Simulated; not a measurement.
# LuBi: how the settings move a single-point run

How sensitive is a single-point run of LuBi to its settings? A reference run comes first, then six runs with altered input.

Program: an electronic-structure code. Level of theory: reference: DFT, PBE, plane waves, PAW. These are calculated values, not measurements.

1 further run of the same task is left out (for a known fault of the program).

### 1 The starting structure

It takes space group Fm-3m (No. 225, cubic). The conventional cell has a = 6.204 Å, b = 6.204 Å, c = 6.204 Å, α = 90.00°, β = 90.00°, γ = 90.00°. Around Lu (site symmetry m-3m) lie 6 Bi at 3.10 Å. Bi (site symmetry m-3m) is surrounded by 6 Lu at 3.10 Å.

As a file:

```xyz
2
Lattice="0.0000 3.1019 3.1019 3.1019 0.0000 3.1019 3.1019 3.1019 0.0000" Properties=species:S:1:pos:R:3 pbc="T T T"
Lu    0.0000    0.0000    0.0000
Bi    3.1019    3.1019    3.1019
```

### 2 Reference

The input, input.yaml:

```yaml
crystal:
  lattice:
    - [0.0, 3.1018917085, 3.1018917085]
    - [3.1018917085, 0.0, 3.1018917085]
    - [3.1018917085, 3.1018917085, 0.0]
  atoms:
    - { symbol: Lu, position: [0.0, 0.0, 0.0] }
    - { symbol: Bi, position: [0.5, 0.5, 0.5] }
kpoints:
  mp_grid: { grid: [6, 6, 6] }
hamiltonian:
  xc: pbe
scf:
  occupations: { method: fermi_dirac, width: 0.02 }
  n_extra_bands: 4
output:
  forces: true
  stress: true
  eigenvalues: true
```

Command:

```bash
$ dft run input.yaml --threads 4 --pin off --max-ram 3686MiB --backend cpu --events-out ev --progress --plain --runs-dir out
```

The main lines of its log:

```text
[...]
Basis set: ecut = 420 eV, 1211 PW (Γ), exchange–correlation on 60×60×60 points (8 copies of the dense FFT grid, shifted against one another)
[...]
k-points: 16 of 216
[...]
SCF iter   1: F=—  HF=-27130.393047 eV  |F-HF|=—  |Δ(HF+E_count)|=         —  Δρ=1.18e-3  dr2=8.45e-4  ethr=1.77e-3  ⟨swp⟩=5.2  Hψ=1837  notcnv=0
preconditioner: auto → none  [insulator: Δε(μ)=0.160 eV  Ē_g=15.735 eV  σ=0.020 eV  W_gap=0.96  n_scr=14 (ndim 8)  ℏωp=29.6 eV  f_vac=0.000  D(μ)=0.14/eV (n_scr^D=0)  ε∞_Penn≈4.5]
SCF iter   2: F=—  HF=-27130.390470 eV  |F-HF|=—  |Δ(HF+E_count)|=   2.58e-3  Δρ=5.74e-4  dr2=1.36e-4  ethr=2.11e-6  ⟨swp⟩=3.1  Hψ=1271  notcnv=0  defer=1
[...]
SCF iter   5: F=—  HF=-27130.390563 eV  |F-HF|=—  |Δ(HF+E_count)|=   1.33e-6  Δρ=3.69e-5  dr2=6.57e-7  ethr=2.22e-8  ⟨swp⟩=2.1  Hψ=703  notcnv=0  defer=1
SCF iter   6: F=-27130.390563 eV  HF=-27130.390563 eV  |F-HF|=1.25e-8  |Δ(HF+E_count)|=   7.76e-8  Δρ=8.89e-6  dr2=2.27e-8  ethr=2.50e-10  ⟨swp⟩=6.8  Hψ=2811  notcnv=0
[...]
SCF converged after 6 iterations
Free energy (F): -27130.390563 eV
[...]
E sigma→0 (E₀):  -27130.390412 eV
[...]
Fermi energy:    12.576730 eV
[...]
  P = ⅓ Tr σ = 1.0152 GPa (10.152 kbar)
[...]
```

It took 1.1 s on 4 threads of Arm Neoverse N1, shared host; peak memory 0.42 GiB.

### 3 Variant: dispersion d3bj

input.yaml: that of step 2 with these lines changed.

```diff
@@ -12,2 +12,3 @@
   xc: pbe
+  dispersion: d3bj
 scf:
```

Command:

```bash
$ dft run input.yaml --threads 4 --pin off --max-ram 3686MiB --backend cpu --events-out ev --progress --plain --runs-dir out
```

The program printed:

```text
Warning: RAYON_NUM_THREADS=4 ignored (pool sized by the plan → 4); use --threads N
scf.n_extra_bands = 4 over 20 filled bands (N_el = 40.0): the run solves 24 bands
Engine: dft, aarch64-unknown-linux-gnu
Pseudopotentials: kind: paw
Pseudopotential: Lu, paw, valence charge 25, recommended cutoff 420 eV (normal), Lu.paw
Pseudopotential: Bi, paw, valence charge 15, recommended cutoff 420 eV (normal), Bi.paw
Functional definition: PBE
  parameter kappa = 0.804
  parameter beta = 0.06672455060314922
  exchange = pbe_x(kappa = kappa, mu = beta*pi^2/3)
  correlation = pbe_c(beta = beta)
Crystal: 2 atoms, lattice volume = 59.691 Å³
Basis set: ecut = 420 eV, 1211 PW (Γ), exchange–correlation on 60×60×60 points (8 copies of the dense FFT grid, shifted against one another)
Bands: 24, of which v1, the nominal top of the filled ones, is band 20 counted from 1 (19 counted from 0)
Symmetry: 48 space group operations
Space group: Fm-3m (ITA 225), of the structure as read, at distance tolerance 3.9e-5 Å
k-points: 16 of 216
Non-local potential: Lu, projectors of the file, l = 0: 3, l = 1: 2, l = 2: 2, l = 3: 3
Non-local potential: Bi, projectors of the file, l = 0: 2, l = 1: 2, l = 2: 2, l = 3: 2
PAW form: soft (Blöchl's): semilocal exchange-correlation on the pseudo side does not see the compensation charge
PAW one-centre angular grid: Lu, 590 points (default); XC on 64 Gauss nodes
PAW one-centre angular grid: Bi, 590 points (default); XC on 64 Gauss nodes
Initial density: superposition of atomic densities (neutral atoms: chi_scale 0, normalization atom), corrected by the library's trained network
Initial wavefunctions: pseudopotential atomic-orbital guess
Functional: x = pbe(κ = 0.804, μ = 0.2195149727645171), c = pbe(β = 0.06672455060314922)
SCF iter   1: F=—  HF=-27131.266798 eV  |F-HF|=—  |Δ(HF+E_count)|=         —  Δρ=1.18e-3  dr2=8.45e-4  ethr=1.77e-3  ⟨swp⟩=5.2  Hψ=1837  notcnv=0
preconditioner: auto → none  [insulator: Δε(μ)=0.160 eV  Ē_g=15.735 eV  σ=0.020 eV  W_gap=0.96  n_scr=14 (ndim 8)  ℏωp=29.6 eV  f_vac=0.000  D(μ)=0.14/eV (n_scr^D=0)  ε∞_Penn≈4.5]
SCF iter   2: F=—  HF=-27131.264221 eV  |F-HF|=—  |Δ(HF+E_count)|=   2.58e-3  Δρ=5.74e-4  dr2=1.36e-4  ethr=2.11e-6  ⟨swp⟩=3.1  Hψ=1271  notcnv=0  defer=1
SCF iter   3: F=—  HF=-27131.264265 eV  |F-HF|=—  |Δ(HF+E_count)|=   4.44e-5  Δρ=2.81e-4  dr2=2.14e-5  ethr=3.39e-7  ⟨swp⟩=2.1  Hψ=666  notcnv=0  defer=1
SCF iter   4: F=—  HF=-27131.264313 eV  |F-HF|=—  |Δ(HF+E_count)|=   4.78e-5  Δρ=1.44e-4  dr2=8.89e-6  ethr=5.34e-8  ⟨swp⟩=2.6  Hψ=727  notcnv=0  defer=1
SCF iter   5: F=—  HF=-27131.264314 eV  |F-HF|=—  |Δ(HF+E_count)|=   1.33e-6  Δρ=3.69e-5  dr2=6.57e-7  ethr=2.22e-8  ⟨swp⟩=2.1  Hψ=703  notcnv=0  defer=1
SCF iter   6: F=-27131.264314 eV  HF=-27131.264314 eV  |F-HF|=1.25e-8  |Δ(HF+E_count)|=   7.76e-8  Δρ=8.89e-6  dr2=2.27e-8  ethr=2.50e-10  ⟨swp⟩=6.8  Hψ=2811  notcnv=0
SCF 1 converged in 6 iterations: F = -27131.264314 eV  dr2 = 2.27e-8
SCF converged after 6 iterations
Free energy (F): -27131.264314 eV
Harris-Foulkes:  -27131.264314 eV  (|F-HF|=1.25e-8)
Internal energy: -27131.264011 eV  (E = F + TS)
E sigma→0 (E₀):  -27131.264163 eV
Entropy (-TS):   -0.000303 eV (-0.151 meV/atom)
Fermi energy:    12.576730 eV
--- Per-component energies (eV) ---
  E_band       = -104.294308
  E_kinetic    = 722.347788
  E_local      = -8591.209189  (includes V_loc(G=0)·N_el)
  E_nonlocal   = 1133.504596
  E_hartree    = 3483.171636
  E_xc         = -369.120812
  E_vxc        = -402.474163  (∫ρ·V_xc dr)
  E_paw        = -18037.732691  (= ΣΔE_a)
  E_vpaw       = 67.196811  (= ΣTr[D̂ρ^β])
  E_aug_tail   = -0.000397  (compensation charges beyond the density's cutoff)
  E_ewald      = -5471.351191
  E_disp       = -0.873751  (pairwise vdW)
  E_smearing   = -0.000303  (= −TS)
  E_closure    = 0.000000  (closes the sum)
  Σ components = -27131.264314   (vs F -27131.264314, Δ=0.00e0)
--- Forces (eV/Å), atoms counted from 1 ---
  atom   1  Lu    -0.00000000     0.00000000     0.00000000
  atom   2  Bi     0.00000000    -0.00000000    -0.00000000
  max |Σ_I F_I| component: 6.05e-29 eV/Å
--- Stress (GPa, compression-positive) ---
       -1.349575       0.000000       0.000000
       -0.000000      -1.349575      -0.000000
        0.000000      -0.000000      -1.349575
  P = ⅓ Tr σ = -1.3496 GPa (-13.496 kbar)
--- Band table (eV; the first three rows and the last of 16) ---
  k-point 0: bands = ["-44.1678", "-14.8263", "-14.8263", "-14.8263", "-9.3712", "-9.3712", "-9.3130", "-9.3130", "-9.3130", "1.1243", "7.0790", "7.0790", "7.0790", "7.0852", "7.1103", "7.1103", "7.1103", "13.6421", "13.6421", "13.6421", "13.9196", "13.9196", "13.9196", "14.7011"]
  k-point 1: bands = ["-44.1676", "-14.8389", "-14.8310", "-14.8310", "-9.3624", "-9.3624", "-9.3109", "-9.3098", "-9.3098", "1.3814", "7.0782", "7.0859", "7.0859", "7.0878", "7.1070", "7.1070", "7.1105", "11.1004", "12.3542", "12.3542", "14.1286", "14.3175", "14.3175", "16.2899"]
  k-point 2: bands = ["-44.1672", "-14.8639", "-14.8402", "-14.8402", "-9.3449", "-9.3449", "-9.3066", "-9.3033", "-9.3033", "2.0006", "7.0859", "7.0940", "7.0987", "7.0987", "7.1033", "7.1033", "7.1110", "8.8432", "11.3071", "11.3071", "14.4867", "15.0510", "15.0510", "17.3085"]
  k-point 15: bands = ["-44.1668", "-14.8595", "-14.8504", "-14.8482", "-9.3704", "-9.3480", "-9.3126", "-9.2975", "-9.2907", "2.3717", "7.0885", "7.0912", "7.0959", "7.1000", "7.1024", "7.1026", "7.1124", "9.6386", "10.3552", "10.5057", "14.1360", "14.8897", "15.8302", "16.3418"]
```

Wall time 1.1 s (4 threads of Arm Neoverse N1, shared host); peak memory 0.41 GiB.

The energy moves by -436.9 meV/atom, nearly all of it the dispersion term itself (-436.9 meV/atom); that offset belongs to the model and is no gain or loss of stability; the pressure goes from 1.0 to -1.3 GPa.

### 4 Variant: ecutwfc 200

input.yaml: that of step 2 with these lines changed.

```diff
@@ -19 +19,3 @@
   eigenvalues: true
+basis:
+  ecutwfc: 200
```

Command:

```bash
$ dft run input.yaml --threads 4 --pin off --max-ram 3686MiB --backend cpu --events-out ev --progress --plain --runs-dir out
```

The program printed:

```text
Warning: basis.ecutwfc = 200 eV is below the records' recommended 420 eV, and the density's cutoff is lower with it unless basis.ecutrho_ratio is high enough to keep the records' density cutoff: compare with a run at a higher cutoff
Warning: RAYON_NUM_THREADS=4 ignored (pool sized by the plan → 4); use --threads N
scf.n_extra_bands = 4 over 20 filled bands (N_el = 40.0): the run solves 24 bands
Engine: dft, aarch64-unknown-linux-gnu
Pseudopotentials: kind: paw
Pseudopotential: Lu, paw, valence charge 25, recommended cutoff 420 eV (normal), Lu.paw
Pseudopotential: Bi, paw, valence charge 15, recommended cutoff 420 eV (normal), Bi.paw
Functional definition: PBE
  parameter kappa = 0.804
  parameter beta = 0.06672455060314922
  exchange = pbe_x(kappa = kappa, mu = beta*pi^2/3)
  correlation = pbe_c(beta = beta)
Crystal: 2 atoms, lattice volume = 59.691 Å³
Basis set: ecut = 200 eV, 387 PW (Γ), exchange–correlation on 48×48×48 points (8 copies of the dense FFT grid, shifted against one another)
Bands: 24, of which v1, the nominal top of the filled ones, is band 20 counted from 1 (19 counted from 0)
Symmetry: 48 space group operations
Space group: Fm-3m (ITA 225), of the structure as read, at distance tolerance 3.9e-5 Å
k-points: 16 of 216
Non-local potential: Lu, projectors of the file, l = 0: 3, l = 1: 2, l = 2: 2, l = 3: 3
Non-local potential: Bi, projectors of the file, l = 0: 2, l = 1: 2, l = 2: 2, l = 3: 2
PAW form: soft (Blöchl's): semilocal exchange-correlation on the pseudo side does not see the compensation charge
PAW one-centre angular grid: Lu, 590 points (default); XC on 64 Gauss nodes
PAW one-centre angular grid: Bi, 590 points (default); XC on 64 Gauss nodes
Initial density: superposition of atomic densities (neutral atoms: chi_scale 0, normalization atom), corrected by the library's trained network
Initial wavefunctions: pseudopotential atomic-orbital guess
Functional: x = pbe(κ = 0.804, μ = 0.2195149727645171), c = pbe(β = 0.06672455060314922)
SCF iter   1: F=—  HF=-27116.768946 eV  |F-HF|=—  |Δ(HF+E_count)|=         —  Δρ=5.88e-2  dr2=1.04e0  ethr=1.77e-3  ⟨swp⟩=3.8  Hψ=1350  notcnv=0
preconditioner: auto → none  [insulator: Δε(μ)=0.549 eV  Ē_g=15.487 eV  σ=0.020 eV  W_gap=0.55  n_scr=14 (ndim 8)  ℏωp=29.6 eV  f_vac=0.000  D(μ)=1.61/eV (n_scr^D=14)  ε∞_Penn≈4.7]
SCF iter   2: F=—  HF=-27113.306031 eV  |F-HF|=—  |Δ(HF+E_count)|=    3.46e0  Δρ=2.84e-2  dr2=3.82e-1  ethr=1.77e-3  ⟨swp⟩=3.2  Hψ=1111  notcnv=0  defer=1
SCF iter   3: F=—  HF=-27113.052853 eV  |F-HF|=—  |Δ(HF+E_count)|=   2.53e-1  Δρ=8.19e-3  dr2=4.30e-2  ethr=9.55e-4  ⟨swp⟩=2.9  Hψ=831  notcnv=0  defer=1
SCF iter   4: F=—  HF=-27113.031776 eV  |F-HF|=—  |Δ(HF+E_count)|=   2.11e-2  Δρ=4.58e-3  dr2=2.40e-2  ethr=1.08e-4  ⟨swp⟩=2.6  Hψ=911  notcnv=0  defer=1
SCF iter   5: F=—  HF=-27113.024077 eV  |F-HF|=—  |Δ(HF+E_count)|=   7.70e-3  Δρ=8.24e-4  dr2=2.78e-4  ethr=5.99e-5  ⟨swp⟩=2.2  Hψ=705  notcnv=0  defer=1
SCF iter   6: F=—  HF=-27113.024039 eV  |F-HF|=—  |Δ(HF+E_count)|=   3.83e-5  Δρ=1.07e-4  dr2=5.30e-6  ethr=6.96e-7  ⟨swp⟩=2.0  Hψ=475  notcnv=0  defer=1
SCF iter   7: F=—  HF=-27113.024029 eV  |F-HF|=—  |Δ(HF+E_count)|=   1.02e-5  Δρ=1.17e-5  dr2=3.81e-8  ethr=2.50e-10  ⟨swp⟩=3.4  Hψ=1544  notcnv=0
SCF iter   8: F=-27113.024029 eV  HF=-27113.024029 eV  |F-HF|=2.11e-10  |Δ(HF+E_count)|=   6.80e-9  Δρ=2.01e-6  dr2=2.05e-9  ethr=9.53e-11  ⟨swp⟩=2.0  Hψ=1300  notcnv=0
SCF 1 converged in 8 iterations: F = -27113.024029 eV  dr2 = 2.05e-9
SCF converged after 8 iterations
Free energy (F): -27113.024029 eV
Harris-Foulkes:  -27113.024029 eV  (|F-HF|=2.11e-10)
Internal energy: -27113.022362 eV  (E = F + TS)
E sigma→0 (E₀):  -27113.023195 eV
Entropy (-TS):   -0.001667 eV (-0.833 meV/atom)
Fermi energy:    12.612515 eV
--- Per-component energies (eV) ---
  E_band       = -212.992913
  E_kinetic    = 765.810658
  E_local      = -8603.944435  (includes V_loc(G=0)·N_el)
  E_nonlocal   = 1214.577269
  E_hartree    = 3499.798656
  E_xc         = -376.579270
  E_vxc        = -411.572763  (∫ρ·V_xc dr)
  E_paw        = -18141.326078  (= ΣΔE_a)
  E_vpaw       = -177.451907  (= ΣTr[D̂ρ^β])
  E_aug_tail   = -0.007971  (compensation charges beyond the density's cutoff)
  E_ewald      = -5471.351191
  E_smearing   = -0.001667  (= −TS)
  E_closure    = 0.000000  (closes the sum)
  Σ components = -27113.024029   (vs F -27113.024029, Δ=0.00e0)
--- Forces (eV/Å), atoms counted from 1 ---
  atom   1  Lu    -0.00000000    -0.00000000    -0.00000000
  atom   2  Bi     0.00000000    -0.00000000    -0.00000000
  max |Σ_I F_I| component: 4.40e-29 eV/Å
--- Stress (GPa, compression-positive) ---
        3.362718      -0.000000       0.000000
        0.000000       3.362718       0.000000
        0.000000       0.000000       3.362718
  P = ⅓ Tr σ = 3.3627 GPa (33.627 kbar)
--- Band table (eV; the first three rows and the last of 16) ---
  k-point 0: bands = ["-45.9168", "-15.7573", "-15.7573", "-15.7573", "-10.0950", "-10.0950", "-9.8400", "-9.8400", "-9.8400", "0.3290", "0.3290", "0.3290", "0.4133", "0.4754", "0.4754", "0.4754", "0.8244", "13.7418", "13.7418", "13.7418", "13.9167", "13.9167", "13.9167", "14.4268"]
  k-point 1: bands = ["-45.8937", "-15.7455", "-15.7235", "-15.7235", "-9.8368", "-9.8368", "-9.6609", "-9.6609", "-9.6037", "0.4536", "0.4893", "0.4893", "0.5011", "0.5387", "0.5387", "0.6340", "1.0857", "11.0749", "12.4383", "12.4383", "14.0557", "14.3076", "14.3076", "16.3747"]
  k-point 2: bands = ["-45.9234", "-15.8240", "-15.7705", "-15.7705", "-10.0524", "-10.0247", "-10.0247", "-9.8675", "-9.8675", "0.2940", "0.3746", "0.3746", "0.4086", "0.4352", "0.4352", "0.4538", "1.6800", "8.7740", "11.3850", "11.3850", "14.3824", "15.0225", "15.0225", "17.2157"]
  k-point 15: bands = ["-45.9189", "-15.7989", "-15.7934", "-15.7874", "-10.0756", "-9.9870", "-9.9531", "-9.9404", "-9.9123", "0.3386", "0.3532", "0.4031", "0.4251", "0.4304", "0.4306", "0.4507", "2.0236", "9.6527", "10.3568", "10.5143", "14.1187", "14.8065", "15.8165", "16.3169"]
```

Run time: 0.78 s. Hardware: 4 threads of Arm Neoverse N1, shared host; peak memory 0.36 GiB.

Changing the cutoff moves the energy by +8.68 eV/atom, and the pressure goes from 1.0 to 3.4 GPa. The lower cutoff gives the higher energy: the smaller basis describes the state less well. The log warns that the cutoff is under what these potentials recommend, so the shift is basis error.

### 5 Variant: occupations.method tetrahedron, width left out

input.yaml: that of step 2 with these lines changed.

```diff
@@ -13,3 +13,3 @@
 scf:
-  occupations: { method: fermi_dirac, width: 0.02 }
+  occupations: { method: tetrahedron }
   n_extra_bands: 4
```

Command:

```bash
$ dft run input.yaml --threads 4 --pin off --max-ram 3686MiB --backend cpu --events-out ev --progress --plain --runs-dir out
```

The program printed:

```text
Warning: output.forces, output.stress, relax.cell or npt_langevin: where a Kohn–Sham band that disperses or a degenerate level is filled in part under the method tetrahedron, the forces or the stress that this run publishes need not agree with its energy (scf.occupations.method in the input reference, under Limitations); prefer a smearing scheme for the forces or the stress
Warning: RAYON_NUM_THREADS=4 ignored (pool sized by the plan → 4); use --threads N
scf.n_extra_bands = 4 over 20 filled bands (N_el = 40.0): the run solves 24 bands
Engine: dft, aarch64-unknown-linux-gnu
Pseudopotentials: kind: paw
Pseudopotential: Lu, paw, valence charge 25, recommended cutoff 420 eV (normal), Lu.paw
Pseudopotential: Bi, paw, valence charge 15, recommended cutoff 420 eV (normal), Bi.paw
Functional definition: PBE
  parameter kappa = 0.804
  parameter beta = 0.06672455060314922
  exchange = pbe_x(kappa = kappa, mu = beta*pi^2/3)
  correlation = pbe_c(beta = beta)
Crystal: 2 atoms, lattice volume = 59.691 Å³
Basis set: ecut = 420 eV, 1211 PW (Γ), exchange–correlation on 60×60×60 points (8 copies of the dense FFT grid, shifted against one another)
Bands: 24, of which v1, the nominal top of the filled ones, is band 20 counted from 1 (19 counted from 0)
Symmetry: 48 space group operations
Space group: Fm-3m (ITA 225), of the structure as read, at distance tolerance 3.9e-5 Å
k-points: 16 of 216
Non-local potential: Lu, projectors of the file, l = 0: 3, l = 1: 2, l = 2: 2, l = 3: 3
Non-local potential: Bi, projectors of the file, l = 0: 2, l = 1: 2, l = 2: 2, l = 3: 2
PAW form: soft (Blöchl's): semilocal exchange-correlation on the pseudo side does not see the compensation charge
PAW one-centre angular grid: Lu, 590 points (default); XC on 64 Gauss nodes
PAW one-centre angular grid: Bi, 590 points (default); XC on 64 Gauss nodes
Initial density: superposition of atomic densities (neutral atoms: chi_scale 0, normalization atom), corrected by the library's trained network
Initial wavefunctions: pseudopotential atomic-orbital guess
Functional: x = pbe(κ = 0.804, μ = 0.2195149727645171), c = pbe(β = 0.06672455060314922)
SCF iter   1: F=—  HF=-27130.388554 eV  |F-HF|=—  |Δ(HF+E_count)|=         —  Δρ=1.22e-3  dr2=1.05e-3  ethr=1.77e-3  ⟨swp⟩=5.4  Hψ=1844  notcnv=0
preconditioner: auto → Kerker (q_TF=auto, 2.552 Å⁻¹)  [metal: no gap  n_scr=14 (ndim 8)  ℏωp=29.6 eV  f_vac=0.000]
SCF iter   2: F=—  HF=-27130.386079 eV  |F-HF|=—  |Δ(HF+E_count)|=   2.47e-3  Δρ=7.68e-4  dr2=3.90e-4  ethr=2.62e-6  ⟨swp⟩=3.8  Hψ=1296  notcnv=0
SCF iter   3: F=—  HF=-27130.386334 eV  |F-HF|=—  |Δ(HF+E_count)|=   2.55e-4  Δρ=4.48e-4  dr2=5.93e-5  ethr=9.75e-7  ⟨swp⟩=3.9  Hψ=962  notcnv=0
SCF iter   4: F=—  HF=-27130.386267 eV  |F-HF|=—  |Δ(HF+E_count)|=   6.75e-5  Δρ=1.65e-4  dr2=1.90e-5  ethr=1.48e-7  ⟨swp⟩=3.4  Hψ=1100  notcnv=0
SCF iter   5: F=—  HF=-27130.386297 eV  |F-HF|=—  |Δ(HF+E_count)|=   2.96e-5  Δρ=5.32e-5  dr2=2.22e-6  ethr=4.76e-8  ⟨swp⟩=3.6  Hψ=834  notcnv=0
SCF iter   6: F=—  HF=-27130.386290 eV  |F-HF|=—  |Δ(HF+E_count)|=   6.92e-6  Δρ=1.94e-5  dr2=2.97e-7  ethr=5.55e-9  ⟨swp⟩=3.0  Hψ=809  notcnv=0
SCF iter   7: F=—  HF=-27130.386285 eV  |F-HF|=—  |Δ(HF+E_count)|=   4.40e-6  Δρ=5.62e-6  dr2=2.17e-8  ethr=2.50e-10  ⟨swp⟩=6.9  Hψ=2169  notcnv=0
SCF iter   8: F=-27130.386285 eV  HF=-27130.386285 eV  |F-HF|=2.31e-9  |Δ(HF+E_count)|=   4.56e-7  Δρ=2.20e-6  dr2=2.92e-9  ethr=5.42e-11  ⟨swp⟩=5.5  Hψ=1668  notcnv=0
SCF 1 converged in 8 iterations: F = -27130.386285 eV  dr2 = 2.92e-9
SCF converged after 8 iterations
Stability not checked: this state was not tested for a lower state beside it, because cold or Methfessel-Paxton smearing, or corrected tetrahedra, fill the levels in a way that the test cannot read (fill_not_monotonic; see scf.lower_state_search)
Free energy (F): -27130.386285 eV
Harris-Foulkes:  -27130.386285 eV  (|F-HF|=2.31e-9)
Internal energy: -27130.385992 eV  (E = F + TS)
E sigma→0 (E₀):  -27130.386285 eV
Entropy (-TS):   -0.000293 eV (-0.146 meV/atom)
Fermi energy:    12.826055 eV
--- Per-component energies (eV) ---
  E_band       = -104.305246
  E_kinetic    = 722.357915
  E_local      = -8591.199135  (includes V_loc(G=0)·N_el)
  E_nonlocal   = 1133.492353
  E_hartree    = 3483.162113
  E_xc         = -369.124639
  E_vxc        = -402.479459  (∫ρ·V_xc dr)
  E_paw        = -18037.723011  (= ΣΔE_a)
  E_vpaw       = 67.200270  (= ΣTr[D̂ρ^β])
  E_aug_tail   = -0.000397  (compensation charges beyond the density's cutoff)
  E_ewald      = -5471.351191
  E_smearing   = -0.000293  (= −TS)
  E_closure    = 0.000000  (closes the sum)
  Σ components = -27130.386285   (vs F -27130.386285, Δ=0.00e0)
--- Forces (eV/Å), atoms counted from 1 ---
  atom   1  Lu    -0.00000000     0.00000000     0.00000000
  atom   2  Bi     0.00000000    -0.00000000     0.00000000
  max |Σ_I F_I| component: 5.69e-29 eV/Å
--- Stress (GPa, compression-positive) ---
        1.078263      -0.000000      -0.000000
        0.000000       1.078263       0.000000
        0.000000      -0.000000       1.078263
  P = ⅓ Tr σ = 1.0783 GPa (10.783 kbar)
--- Band table (eV; the first three rows and the last of 16) ---
  k-point 0: bands = ["-44.1731", "-14.8313", "-14.8313", "-14.8313", "-9.3636", "-9.3636", "-9.3053", "-9.3053", "-9.3053", "1.1281", "7.0742", "7.0742", "7.0742", "7.0801", "7.1054", "7.1054", "7.1054", "13.6453", "13.6453", "13.6453", "13.9180", "13.9180", "13.9180", "14.6991"]
  k-point 1: bands = ["-44.1729", "-14.8438", "-14.8359", "-14.8359", "-9.3547", "-9.3547", "-9.3032", "-9.3021", "-9.3021", "1.3853", "7.0734", "7.0811", "7.0811", "7.0828", "7.1021", "7.1021", "7.1056", "11.1022", "12.3555", "12.3555", "14.1279", "14.3158", "14.3158", "16.2897"]
  k-point 2: bands = ["-44.1725", "-14.8687", "-14.8451", "-14.8451", "-9.3373", "-9.3373", "-9.2990", "-9.2956", "-9.2956", "2.0049", "7.0811", "7.0890", "7.0938", "7.0938", "7.0984", "7.0984", "7.1060", "8.8445", "11.3082", "11.3082", "14.4861", "15.0489", "15.0489", "17.3083"]
  k-point 15: bands = ["-44.1720", "-14.8644", "-14.8553", "-14.8531", "-9.3627", "-9.3403", "-9.3049", "-9.2898", "-9.2831", "2.3764", "7.0836", "7.0863", "7.0909", "7.0949", "7.0976", "7.0978", "7.1075", "9.6401", "10.3565", "10.5071", "14.1355", "14.8884", "15.8280", "16.3387"]
```

Run time: 1.2 s. Hardware: 4 threads of Arm Neoverse N1, shared host; peak memory 0.42 GiB.

Changing the smearing moves the energy by +2.1 meV/atom (σ→0 values). Cost: 8 SCF cycles against 6.

(Continued in part 2 of 2.)
